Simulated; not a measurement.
**CHFMgSe: an energy map over bond length C3–H5 and angle H5–C3–Se4**

A grid of calculations on CHFMgSe, SMILES [F][Mg][CH]=[Se], to see where the energy is lowest and how it rises around there.

Method: RKS r2SCAN-D4/def2-TZVP; program: unnamed code.

### Step 1. Where the work starts

SMILES `[F][Mg][CH]=[Se]`, 5 atoms, charge 0, spin multiplicity 1.

Atoms are counted from 1 here; the program's logs count them from 0.

Bond lengths: F1–Mg2 1.777 Å, Mg2–C3 2.077 Å, Mg2–Se4 2.674 Å, C3–Se4 1.821 Å, C3–H5 1.110 Å. Angles: F1–Mg2–C3 167.8°, F1–Mg2–Se4 149.4°, C3–Mg2–Se4 42.8°, Mg2–C3–Se4 86.4°, Mg2–C3–H5 158.2°, Se4–C3–H5 115.4°, Mg2–Se4–C3 50.8°.

Coordinates:

```xyz
5

F     0.67080   -2.28793    1.61176
Mg    0.24225   -0.88365    0.61099
C     0.12380    0.92256   -0.40762
Se   -1.46113    0.31365   -1.06688
H     0.42428    1.93537   -0.74825
```

This geometry comes from a loose relaxation at PBE in a small basis, which is not shown.

### Step 2. Geometry optimisation

Contents of input.yaml:

```yaml
crystal:
  periodic: [false, false, false]
  atoms:
    - { symbol: F, position_ang: [0.670802, -2.28793, 1.611761] }
    - { symbol: Mg, position_ang: [0.242246, -0.883649, 0.610994] }
    - { symbol: C, position_ang: [0.123801, 0.92256, -0.407621] }
    - { symbol: Se, position_ang: [-1.461132, 0.313649, -1.066884] }
    - { symbol: H, position_ang: [0.424283, 1.93537, -0.748248] }
basis:
  gaussian: { orbitals: def2-TZVP }
hamiltonian:
  xc: r2scan
  dispersion: d4
output:
  forces: true
relax:
  f_tol: 0.003
  max_steps: 120
```

Launch:

```sh
> dft run input.yaml --threads 1 --pin off --max-ram 2560MiB --backend cpu --events-out ev --progress --plain --runs-dir out
```

Output (excerpt; [...] marks lines left out):

```text
Warning: RAYON_NUM_THREADS=1 ignored (pool sized by the plan → 1); use --threads N
[...]
Functional definition: r2SCAN
[...]
1055 factors; their error is unknown
[...]
mean field -74563.94695955 eV, -2740.1745095050 hartree, gradient 2.9e-5 eV, S^2 0.000000; 0 other end points of the search recorded, 0 dependent functions left out
[...]
reference -74563.94697253 eV, -2740.1745099818 hartree; 31, 31 occupied and 117, 117 virtual orbitals, 1055 factors
relax step   1: F+E_penalty+E_count = -74563.96821449 eV  Δ(F+E_penalty+E_count) = +0.000e0 eV  max|allowed force component| = 5.057e-1 eV/Å  Δτ_max = 0.0000 Å  (29 SCF iters, accepted)
[...]
relax step   3: F+E_penalty+E_count = -74563.99378028 eV  Δ(F+E_penalty+E_count) = -3.958e-4 eV  max|allowed force component| = 1.497e-1 eV/Å  Δτ_max = 0.0417 Å  (32 SCF iters, accepted)
[...]
relax step   5: F+E_penalty+E_count = -74563.99786069 eV  Δ(F+E_penalty+E_count) = -2.931e-4 eV  max|allowed force component| = 7.704e-2 eV/Å  Δτ_max = 0.0040 Å  (32 SCF iters, accepted)
[...]
relax step   7: F+E_penalty+E_count = -74563.99772378 eV  Δ(F+E_penalty+E_count) = +3.064e-4 eV  max|allowed force component| = 1.403e-1 eV/Å  Δτ_max = 0.0158 Å  (32 SCF iters, rejected (line search))
[...]
relax step   8: F+E_penalty+E_count = -74563.99839609 eV  Δ(F+E_penalty+E_count) = -3.659e-4 eV  max|allowed force component| = 3.679e-3 eV/Å  Δτ_max = 0.0077 Å  (33 SCF iters, accepted)
[...]
relax step   9: F+E_penalty+E_count = -74563.99839650 eV  Δ(F+E_penalty+E_count) = -4.033e-7 eV  max|allowed force component| = 1.146e-3 eV/Å  Δτ_max = 0.0003 Å  (33 SCF iters, accepted)
1055 factors; their error is unknown
[...]
mean field -74563.97697069 eV, -2740.1756123939 hartree, gradient 1.8e-5 eV, S^2 0.000000; 1 other end points of the search recorded, 0 dependent functions left out
[...]
reference -74563.97698363 eV, -2740.1756128695 hartree; 31, 31 occupied and 117, 117 virtual orbitals, 1055 factors
Total energy: -74563.99840944 eV, -2740.1764002535 hartree
Atom 0 at     0.659342    -2.257560     1.587916 Å, force     0.000061    -0.000133     0.000165 eV/Å
Atom 1 at     0.205073    -0.885781     0.590026 Å, force    -0.000218     0.000050    -0.000315 eV/Å
Atom 2 at     0.153405     0.930211    -0.391972 Å, force    -0.000549    -0.001146     0.000454 eV/Å
Atom 3 at    -1.419304     0.285589    -1.025385 Å, force     0.000755     0.000315     0.000300 eV/Å
Atom 4 at     0.401484     1.927541    -0.760584 Å, force    -0.000048     0.000914    -0.000604 eV/Å
Dipole moment:    -0.081664     0.497731    -0.310678 e Å
```

It took 72 s on 1 thread of Arm Neoverse V2, shared host; peak memory 0.28 GiB.

The steps of the relaxation:

```
step  energy from step 1 (eV)  largest force component (eV/Å)
   1                   0.0000                          0.5057
   2                  -0.0252                          0.2011
   3                  -0.0256                          0.1497
   4                  -0.0294                          0.1016
   5                  -0.0296                          0.0770
   6                  -0.0298                          0.0914
   7                  -0.0295                          0.1403
   8                  -0.0302                          0.0037
   9                  -0.0302                          0.0011
```

Distances of close pairs at the start and the end, largest changes first:

```
   bond  before (Å)  after (Å)  change (Å)
Mg2–Se4       2.674      2.573      -0.101
 F1–Mg2       1.777      1.756      -0.021
  C3–H5       1.110      1.092      -0.018
 Mg2–C3       2.077      2.065      -0.012
 C3–Se4       1.821      1.814      -0.007
```

### Step 3. Plan of the scan

- bond length C3–H5: 7 values from 0.939 to 1.529 Å
- angle H5–C3–Se4: 7 values from 88.8 to 138.8 °

Nothing else is relaxed (all other coordinates rigid). Energies count from the relaxed molecule at the same level. Points are written as (first, second).

Of the runs on the grid, 3 are shown in the steps below; the others differ only in the two coordinates.

### Step 4. Grid point (1.529 Å, 122.1°)

Contents of input.yaml:

```yaml
crystal:
  periodic: [false, false, false]
  atoms:
    - { symbol: F, position_ang: [0.659342, -2.25756, 1.587916] }
    - { symbol: Mg, position_ang: [0.205073, -0.885781, 0.590026] }
    - { symbol: C, position_ang: [0.153405, 0.930211, -0.391972] }
    - { symbol: Se, position_ang: [-1.419304, 0.285589, -1.025385] }
    - { symbol: H, position_ang: [0.683971, 2.30906, -0.78582] }
basis:
  gaussian: { orbitals: def2-TZVP }
hamiltonian:
  xc: r2scan
  dispersion: d4
output:
  forces: true
```

Launch:

```sh
> dft run input.yaml --threads 1 --pin off --max-ram 2560MiB --backend cpu --events-out ev --progress --plain --runs-dir out
```

Output (excerpt; [...] marks lines left out):

```text
Warning: RAYON_NUM_THREADS=1 ignored (pool sized by the plan → 1); use --threads N
[...]
[... 1 set-up line as earlier in the session ...]
[...]
1055 factors; their error is unknown
[...]
mean field -74562.50273154 eV, -2740.1214351044 hartree, gradient 2.1e-5 eV, S^2 0.000000; 0 other end points of the search recorded, 0 dependent functions left out
[...]
reference -74562.50274473 eV, -2740.1214355891 hartree; 31, 31 occupied and 117, 117 virtual orbitals, 1055 factors
Total energy: -74562.52682457 eV, -2740.1223205069 hartree
Atom 0 at     0.659342    -2.257560     1.587916 Å, force    -0.015442     0.010003    -0.014705 eV/Å
Atom 1 at     0.205073    -0.885781     0.590026 Å, force     0.082461    -0.126561     0.116961 eV/Å
Atom 2 at     0.153405     0.930211    -0.391972 Å, force     1.390755     3.384828    -0.912166 eV/Å
Atom 3 at    -1.419304     0.285589    -1.025385 Å, force     0.336688     0.502236    -0.054948 eV/Å
Atom 4 at     0.683971     2.309060    -0.785820 Å, force    -1.794462    -3.770506     0.864858 eV/Å
Dipole moment:    -0.148096     0.373042    -0.286447 e Å
```

Run time: 7.1 s. Hardware: 1 thread of Arm Neoverse V2, shared host; peak memory 0.18 GiB.

On the map this point reads 142 kJ/mol.

### Step 5. Point (1.135 Å, 113.8°)

input.yaml, as its differences from that of step 4:

```diff
@@ -7,3 +7,3 @@
     - { symbol: Se, position_ang: [-1.419304, 0.285589, -1.025385] }
-    - { symbol: H, position_ang: [0.683971, 2.30906, -0.78582] }
+    - { symbol: H, position_ang: [0.411095, 1.966981, -0.775284] }
 basis:
```

Launch:

```sh
> dft run input.yaml --threads 1 --pin off --max-ram 2560MiB --backend cpu --events-out ev --progress --plain --runs-dir out
```

Output (excerpt; [...] marks lines left out):

```text
Warning: RAYON_NUM_THREADS=1 ignored (pool sized by the plan → 1); use --threads N
[...]
[... 1 set-up line as earlier in the session ...]
[...]
1055 factors; their error is unknown
[...]
mean field -74563.94912980 eV, -2740.1745892603 hartree, gradient 2.4e-5 eV, S^2 0.000000; 0 other end points of the search recorded, 0 dependent functions left out
[...]
reference -74563.94914278 eV, -2740.1745897372 hartree; 31, 31 occupied and 117, 117 virtual orbitals, 1055 factors
Total energy: -74563.97056733 eV, -2740.1753770747 hartree
Atom 0 at     0.659342    -2.257560     1.587916 Å, force     0.000327     0.002172    -0.000876 eV/Å
Atom 1 at     0.205073    -0.885781     0.590026 Å, force    -0.000351    -0.010815     0.005287 eV/Å
Atom 2 at     0.153405     0.930211    -0.391972 Å, force     0.272553     1.134259    -0.424949 eV/Å
Atom 3 at    -1.419304     0.285589    -1.025385 Å, force     0.008307     0.004044     0.003010 eV/Å
Atom 4 at     0.411095     1.966981    -0.775284 Å, force    -0.280836    -1.129660     0.417527 eV/Å
Dipole moment:    -0.084554     0.492851    -0.309908 e Å
```

Wall time 6.7 s (1 thread of Arm Neoverse V2, shared host); peak memory 0.18 GiB.

On the map this point reads 2.7 kJ/mol.

### Step 6. The run at (1.529 Å, 130.5°)

input.yaml, as its differences from that of step 5:

```diff
@@ -7,3 +7,3 @@
     - { symbol: Se, position_ang: [-1.419304, 0.285589, -1.025385] }
-    - { symbol: H, position_ang: [0.411095, 1.966981, -0.775284] }
+    - { symbol: H, position_ang: [0.858273, 2.261617, -0.653429] }
 basis:
```

Launch:

```sh
> dft run input.yaml --threads 1 --pin off --max-ram 2560MiB --backend cpu --events-out ev --progress --plain --runs-dir out
```

Output (excerpt; [...] marks lines left out):

```text
Warning: RAYON_NUM_THREADS=1 ignored (pool sized by the plan → 1); use --threads N
[...]
[... 1 set-up line as earlier in the session ...]
[...]
1055 factors; their error is unknown
[...]
mean field -74562.37201311 eV, -2740.1166312910 hartree, gradient 4.2e-5 eV, S^2 0.000000; 0 other end points of the search recorded, 0 dependent functions left out
[...]
reference -74562.37202636 eV, -2740.1166317776 hartree; 31, 31 occupied and 117, 117 virtual orbitals, 1055 factors
Total energy: -74562.39614311 eV, -2740.1175180519 hartree
Atom 0 at     0.659342    -2.257560     1.587916 Å, force    -0.021697    -0.010497    -0.007841 eV/Å
Atom 1 at     0.205073    -0.885781     0.590026 Å, force     0.105002    -0.120833     0.127877 eV/Å
Atom 2 at     0.153405     0.930211    -0.391972 Å, force     2.045349     2.791631    -0.197843 eV/Å
Atom 3 at    -1.419304     0.285589    -1.025385 Å, force     0.383059     0.801659    -0.182976 eV/Å
Atom 4 at     0.858273     2.261617    -0.653429 Å, force    -2.511713    -3.461960     0.260783 eV/Å
Dipole moment:    -0.138817     0.372637    -0.280509 e Å
```

It took 6.6 s on 1 thread of Arm Neoverse V2, shared host; peak memory 0.18 GiB.

Energy on the map's scale: 155 kJ/mol.

### Step 7. All points together

49 points were computed. Energies in kJ/mol, from the relaxed molecule at the same level:

| angle H5–C3–Se4 (°) ↓, bond length C3–H5 (Å) → | 0.939 | 1.037 | 1.135 | 1.234 | 1.332 | 1.430 | 1.529 |
| --- | --- | --- | --- | --- | --- | --- | --- |
| 138.8 | 85 | 41 | 39 | 61 | 95 | 134 | 174 |
| 130.5 | 67 | 22 | 19 | 41 | 75 | 114 | 155 |
| 122.1 | 55 | 10 | 7 | 29 | 62 | 101 | 142 |
| 113.8 | 51 | 5 | 3 | 24 | 58 | 97 | 138 |
| 105.5 | 55 | 10 | 7 | 29 | 63 | 102 | 143 |
| 97.1 | 70 | 25 | 22 | 44 | 78 | 117 | 158 |
| 88.8 | 95 | 51 | 49 | 71 | 105 | 145 | 186 |

The dipole moment (D) at each point:

| angle H5–C3–Se4 (°) ↓, bond length C3–H5 (Å) → | 0.939 | 1.037 | 1.135 | 1.234 | 1.332 | 1.430 | 1.529 |
| --- | --- | --- | --- | --- | --- | --- | --- |
| 138.8 | 2.81 | 2.79 | 2.75 | 2.67 | 2.57 | 2.44 | 2.30 |
| 130.5 | 2.86 | 2.84 | 2.79 | 2.72 | 2.61 | 2.48 | 2.34 |
| 122.1 | 2.88 | 2.86 | 2.82 | 2.74 | 2.64 | 2.51 | 2.37 |
| 113.8 | 2.87 | 2.86 | 2.83 | 2.76 | 2.66 | 2.54 | 2.39 |
| 105.5 | 2.85 | 2.85 | 2.82 | 2.76 | 2.67 | 2.56 | 2.42 |
| 97.1 | 2.80 | 2.81 | 2.79 | 2.75 | 2.67 | 2.57 | 2.44 |
| 88.8 | 2.73 | 2.74 | 2.74 | 2.71 | 2.66 | 2.58 | 2.47 |

The largest force on an atom (eV/Å) at each point:

| angle H5–C3–Se4 (°) ↓, bond length C3–H5 (Å) → | 0.939 | 1.037 | 1.135 | 1.234 | 1.332 | 1.430 | 1.529 |
| --- | --- | --- | --- | --- | --- | --- | --- |
| 138.8 | 8.9 | 3.3 | 1.9 | 3.4 | 4.2 | 4.4 | 4.3 |
| 130.5 | 8.7 | 2.9 | 1.6 | 3.2 | 4.0 | 4.3 | 4.3 |
| 122.1 | 8.4 | 2.5 | 1.4 | 3.1 | 4.0 | 4.3 | 4.3 |
| 113.8 | 8.0 | 2.1 | 1.2 | 3.1 | 3.9 | 4.2 | 4.3 |
| 105.5 | 8.0 | 2.2 | 1.7 | 3.6 | 4.4 | 4.8 | 4.8 |
| 97.1 | 8.1 | 2.5 | 2.2 | 4.1 | 5.0 | 5.3 | 5.4 |
| 88.8 | 8.3 | 3.0 | 2.6 | 4.5 | 5.4 | 5.8 | 5.8 |

### Step 8. Outcome

| quantity | value |
| --- | --- |
| lowest point | (1.135 Å, 113.8°), 2.7 kJ/mol |
| highest computed point | (1.529 Å, 88.8°), 183 kJ/mol above the lowest |
| dipole moment (D) | 2.30 at (1.529 Å, 138.8°) to 2.88 at (0.939 Å, 122.1°); 2.83 at the lowest point |
| largest force on an atom (eV/Å) | 1.2 at (1.135 Å, 113.8°) to 8.9 at (0.939 Å, 138.8°); 1.2 at the lowest point |
| time for the whole task | 7.3 min on 1 thread, shared host |

The lowest computed point is at (1.135 Å, 113.8°), 2.7 kJ/mol from the relaxed molecule at the same level. The grid is coarse, so the lowest point of the scanned range may lie between grid points; coordinates that were held can hide deeper minima. The grid shows no other well, apart from its symmetry copies. The highest computed point, (1.529 Å, 88.8°), lies 183 kJ/mol above the lowest. Round the minimum the two coordinates are nearly uncoupled.
